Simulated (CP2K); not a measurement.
**One shape, several levels: GeH2OF (SMILES [OH][GeH][F])**

Aim: a comparison of 3 runs (MNDO, PM6, GFN2-xTB) of GeH2OF. 

Program for the calculation: CP2K 2026.2.

1 further run of the same task is left out (set aside as unsound or not needed).

### 1 The molecule

GeH2OF has 5 atoms, charge 0, and is taken as a doublet. SMILES: `[OH][GeH][F]`. Geometry: a GFN2-xTB relaxation, a rough one for these elements and not checked as a minimum. This is one conformer, not always the lowest.

Bond lengths: O1–Ge2 1.760 Å, Ge2–F3 1.830 Å, O1–H4 0.956 Å, Ge2–H5 1.644 Å. Angles: O1–Ge2–F3 99.5°, O1–Ge2–H5 98.8°, F3–Ge2–H5 97.6°, Ge2–O1–H4 119.9°.

### 2 Energy and gradient at MNDO (run 1)

Contents of molecule.xyz:

```xyz
5

O      0.991670    -0.633540     0.127790
Ge    -0.452770     0.197120     0.695850
F     -0.624800     1.444390    -0.632530
H      1.670110    -0.146020    -0.336940
H     -1.584210    -0.861950     0.145830
```

Contents of mol.inp:

```
&FORCE_EVAL
  METHOD QS
  &DFT
    MULTIPLICITY 2
    UKS T
    &QS
      METHOD MNDO
      EPS_DEFAULT 1.0E-08
      &SE
        &COULOMB
          CUTOFF [angstrom] 50
          RC_RANGE [angstrom] 0
        &END COULOMB
        &EXCHANGE
          CUTOFF [angstrom] 50
          RC_RANGE [angstrom] 0
        &END EXCHANGE
      &END SE
    &END QS
    # isolated system
    &POISSON
      PERIODIC NONE
      POISSON_SOLVER ANALYTIC
    &END POISSON
    # self-consistent field
    &SCF
      SCF_GUESS ATOMIC
      EPS_SCF 1.0E-07
      MAX_SCF 30
      &OT
        MINIMIZER DIIS
        PRECONDITIONER FULL_SINGLE_INVERSE
      &END OT
      &OUTER_SCF
        EPS_SCF 1.0E-07
        MAX_SCF 10
      &END OUTER_SCF
    &END SCF
    &PRINT
      &MOMENTS
        PERIODIC F
        REFERENCE COM
        MAX_MOMENT 1
      &END MOMENTS
      &MO_CUBES
        NLUMO 1
        NHOMO -1
        WRITE_CUBE F
      &END MO_CUBES
      &HIRSHFELD OFF
      &END HIRSHFELD
    &END PRINT
  &END DFT
  # atoms, cell and kinds
  &SUBSYS
    &CELL
      ABC 19.3 18.3 17.3
      PERIODIC NONE
    &END CELL
    &TOPOLOGY
      COORD_FILE_NAME molecule.xyz
      COORD_FILE_FORMAT XYZ
      &CENTER_COORDINATES
      &END CENTER_COORDINATES
    &END TOPOLOGY
  &END SUBSYS
  # extra output
  &PRINT
    &FORCES ON
    &END FORCES
  &END PRINT
&END FORCE_EVAL

&GLOBAL
  PROJECT_NAME mol
  RUN_TYPE ENERGY_FORCE
  PRINT_LEVEL MEDIUM
&END GLOBAL
```

Launch:

```bash
$ OMP_NUM_THREADS=1 cp2k.psmp -i mol.inp -o mol.out
```

What it wrote:

```text
CP2K| version string:                                       CP2K version 2026.2
[...]
 GLOBAL| Method name                                                        CP2K
[...]
 GLOBAL| Run type                                                   ENERGY_FORCE
[...]
                             - Atoms:                                          5
[...]
                             - Spherical basis functions:                     14
[...]
 Number of electrons:                                                         10
[...]
     1 OT DIIS     0.80E-01    0.0     0.23042800       -30.9731176495 -3.10E+01
[...]
    23 OT DIIS     0.80E-01    0.0     0.00000006       -33.4676036670 -4.02E-12
  *** SCF run converged in    23 steps ***
  Core-core repulsion energy [eV]:                            794.52490358335183
  Core Hamiltonian energy [eV]:                             -1556.02404741865553
  Two-electron integral energy [eV]:                         -298.40133261365338
  Electronic energy [eV]:                                   -1705.22471372548216
  Total energy [eV]:                                         -910.69981014213022
  Atomic reference energy [eV]:                               906.41545312601988
  Heat of formation [kcal/mol]:                               -98.79962772682242
[...]
 SE_DIPOLE| Moment [Debye]         -0.42089245      -0.90379366      -3.69952037
 SE_DIPOLE| Derivative [a.u.]       0.00000000       0.00000000       0.00000000
 *** WARNING in qs_scf_post_se.F:140 :: Printing of MO cube files not ***
 *** implemented for Semi-Empirical method.                           ***
 ENERGY| Total FORCE_EVAL ( QS ) energy [hartree]            -33.467603667011325
[...]
```

Wall time 1.3 s (1 thread of Intel Xeon 6975P-C (Granite Rapids), shared host); peak memory 0.19 GiB.

### 3 A single-point energy at PM6 (run 2)

Contents of molecule.pdb:

```
HETATM    1 O    MOL A   1       0.992  -0.634   0.128  1.00  0.00           O
HETATM    2 Ge   MOL A   1      -0.453   0.197   0.696  1.00  0.00          GE
HETATM    3 F    MOL A   1      -0.625   1.444  -0.633  1.00  0.00           F
HETATM    4 H    MOL A   1       1.670  -0.146  -0.337  1.00  0.00           H
HETATM    5 H    MOL A   1      -1.584  -0.862   0.146  1.00  0.00           H
END
```

Contents of molecule.inp:

```
&global
   project_name molecule
   run_type ENERGY
   print_level HIGH
&end global
&force_eval
   method QS
   &dft
      multiplicity 2
      unrestricted_kohn_sham T
      &qs
         method PM6
         eps_default 1.0E-10
         &se
            &coulomb
               cutoff [angstrom] 50
               rc_range [angstrom] 0
            &end coulomb
            &exchange
               cutoff [angstrom] 50
               rc_range [angstrom] 0
            &end exchange
         &end se
      &end qs
      &poisson
         periodic NONE
         poisson_solver ANALYTIC
      &end poisson
      &scf
         scf_guess ATOMIC
         eps_scf 1.0E-07
         max_scf 150
         added_mos 2
         &diagonalization
            algorithm STANDARD
         &end diagonalization
         &mixing
            method DIRECT_P_MIXING
            alpha 0.4
         &end mixing
      &end scf
      &print
         &moments
            periodic F
            reference COM
            max_moment 1
         &end moments
         &mo ON
            energies T
            occupation_numbers T
            ndigits 6
            &each
               qs_scf 0
            &end each
            add_last NUMERIC
         &end mo
         &hirshfeld OFF
         &end hirshfeld
      &end print
   &end dft
   &subsys
      &cell
         abc 19.3 18.3 17.3
         periodic NONE
      &end cell
      &topology
         coord_file_name molecule.pdb
         coord_file_format PDB
         conn_file_format OFF
         &center_coordinates
         &end center_coordinates
      &end topology
   &end subsys
&end force_eval
```

Launch:

```bash
$ OMP_NUM_THREADS=1 cp2k.psmp -i molecule.inp -o molecule.out
```

What it wrote:

```text
CP2K| version string:                                       CP2K version 2026.2
[...]
 GLOBAL| Method name                                                        CP2K
[...]
 GLOBAL| Run type                                                         ENERGY
[...]
                             - Atoms:                                          5
[...]
                             - Spherical basis functions:                     14
[...]
 Number of electrons:                                                         10
[...]
     1 P_Mix/Diag. 0.40E+00    0.0     0.42490291       -29.1124822281 -2.91E+01
[...]
    25 DIIS/Diag.  0.34E-07    0.0     0.00000005       -31.9727116207 -4.26E-14
  *** SCF run converged in    25 steps ***
  Core-core repulsion energy [eV]:                            742.50647546615039
  Core Hamiltonian energy [eV]:                             -1483.11899996078091
  Two-electron integral energy [eV]:                         -258.81840870321480
  Electronic energy [eV]:                                   -1612.52820431238820
  Total energy [eV]:                                         -870.02172884623792
  Atomic reference energy [eV]:                               866.25298712601966
  Heat of formation [kcal/mol]:                               -86.90925559097006
[...]
 *** WARNING in qs_scf_post_se.F:661 :: TOT_DENSITY_CUBE  not implemented ***
 *** for Semi-Empirical calculations!                                     ***
[...]
 SE_DIPOLE| Moment [Debye]          0.41637420       1.00912016      -2.20424154
 SE_DIPOLE| Derivative [a.u.]       0.00000000       0.00000000       0.00000000
[...]
 *** WARNING in qs_scf_post_se.F:154 :: DFT+U not available for ***
 *** Semi-Empirical method.                                     ***
[...]
 ENERGY| Total FORCE_EVAL ( QS ) energy [hartree]            -31.972711620714406
[...]
```

It took 0.91 s on 1 thread of Intel Xeon 6975P-C (Granite Rapids), shared host; peak memory 0.19 GiB.

### 4 Energy and forces at GFN2-xTB (run 3)

Contents of run.inp:

```
&global
  project run
  run_type ENERGY_FORCE
  print_level MEDIUM
&end global

&force_eval
  method QS
  &dft
    charge 0
    multiplicity 2
    unrestricted_kohn_sham T
    &qs
      method XTB
      eps_default 1.0E-10
      &xtb
        gfn_type TBLITE
        &tblite
          method GFN2
        &end tblite
        check_atomic_charges F
      &end xtb
    &end qs
    &poisson
      periodic NONE
      poisson_solver ANALYTIC
    &end poisson
    &scf
      scf_guess ATOMIC
      eps_scf 1.0E-06
      max_scf 150
      added_mos 4
      &diagonalization
        algorithm STANDARD
      &end diagonalization
      &mixing
        method DIRECT_P_MIXING
        alpha 0.4
      &end mixing
      &smear ON
        method FERMI_DIRAC
        electronic_temperature [K] 300
      &end smear
    &end scf
    &print
      &moments
        periodic F
        reference COM
        max_moment 1
      &end moments
      &mo ON
        energies T
        occupation_numbers T
        ndigits 6
        &each
          qs_scf 0
        &end each
        add_last NUMERIC
      &end mo
      &hirshfeld OFF
      &end hirshfeld
    &end print
  &end dft
  &subsys
    &cell
      abc [angstrom] 15.3 14.3 13.3
      periodic NONE
    &end cell
    &coord
      UNIT bohr
      O      1.8739847    -1.1972171     0.2414881
      Ge    -0.8556113     0.3725028     1.3149659
      F     -1.1807009     2.7295015    -1.1953085
      H      3.1560505    -0.2759378    -0.6367243
      H     -2.9937230    -1.6288494     0.2755788
    &end coord
    &topology
      &center_coordinates
      &end center_coordinates
    &end topology
  &end subsys
  &print
    &forces ON
    &end forces
  &end print
&end force_eval
```

Launch:

```bash
$ OMP_NUM_THREADS=1 cp2k.psmp -i run.inp > run.out 2>&1
```

What it wrote:

```text
CP2K| version string:                                       CP2K version 2026.2
[...]
 GLOBAL| Method name                                                        CP2K
[...]
 GLOBAL| Run type                                                   ENERGY_FORCE
[...]
                             - Atoms:                                          5
[...]
                             - Spherical basis functions:                     19
[...]
 Number of electrons:                                                         10
[...]
  *** SCF run converged in    18 steps ***
[...]
  Fermi energy:                                                -0.38456827075169
[...]
 TB_DIPOLE| Moment [Debye]          0.00741625      -0.95176729       1.48176759
 TB_DIPOLE| Derivative [a.u.]       0.00000000       0.00000000       0.00000000
[...]
 ENERGY| Total FORCE_EVAL ( QS ) energy [hartree]            -11.794109232157567
 FORCES| Atomic forces [hartree/bohr]
 FORCES|   Atom     x               y               z               |f|
 FORCES|      1  3.23315615E-04  7.34721555E-04 -5.72402390E-04   9.85897178E-04
 FORCES|      2  3.59257307E-03  4.28186657E-03  4.29371713E-03   7.04818909E-03
 FORCES|      3  1.35441151E-04 -4.46730360E-04 -5.14842711E-04   6.94964271E-04
 FORCES|      4 -3.91431031E-04 -7.36825928E-04 -2.56886020E-04   8.72995491E-04
 FORCES|      5 -3.65989881E-03 -3.83303184E-03 -2.94958601E-03   6.06523289E-03
 FORCES| Sum     4.72712147E-17  1.25767452E-17  1.08420217E-17
 FORCES| Total atomic force                                       5.01028113E-17
[...]
```

It took 0.9 s on 1 thread of Intel Xeon 6975P-C (Granite Rapids), shared host; peak memory 0.19 GiB.

### 5 All runs side by side

| run | level | task | iteration cap | energy (Eh) | dipole moment (D) | heat of formation (kcal/mol) | largest force (eV/Å) | wall time |
| --- | --- | --- | --- | --- | --- | --- | --- | --- |
| 1 | MNDO | gradient | 30 | -33.467604 | 3.83 | -98.8 | 4.030 | 1.3 s |
| 2 | PM6 | energy | 150 | -31.972712 | 2.46 | -86.9 | – | 0.91 s |
| 3 | GFN2-xTB | gradient | 150 | -11.794109 | 1.76 | – | 0.362 | 0.9 s |

### 6 Summary of results

```
                                        quantity         value
                             run 3: total energy  -11.79411 Eh
run 3: dipole moment (from atomic charges alone)        1.76 D
       run 3: HOMO energy (highest over α and β)     -10.81 eV
        run 3: LUMO energy (lowest over α and β)     -10.12 eV
                 run 3: largest force on an atom    0.362 eV/Å
```

The dipole moment (its size) runs from 1.76 D (GFN2-xTB) to 3.83 D (MNDO). Some of these are taken from atomic charges alone. Force-field and semi-empirical energies have zeros of their own, so their totals don't compare. All runs together took 3.1 s, the longest 1.3 s.
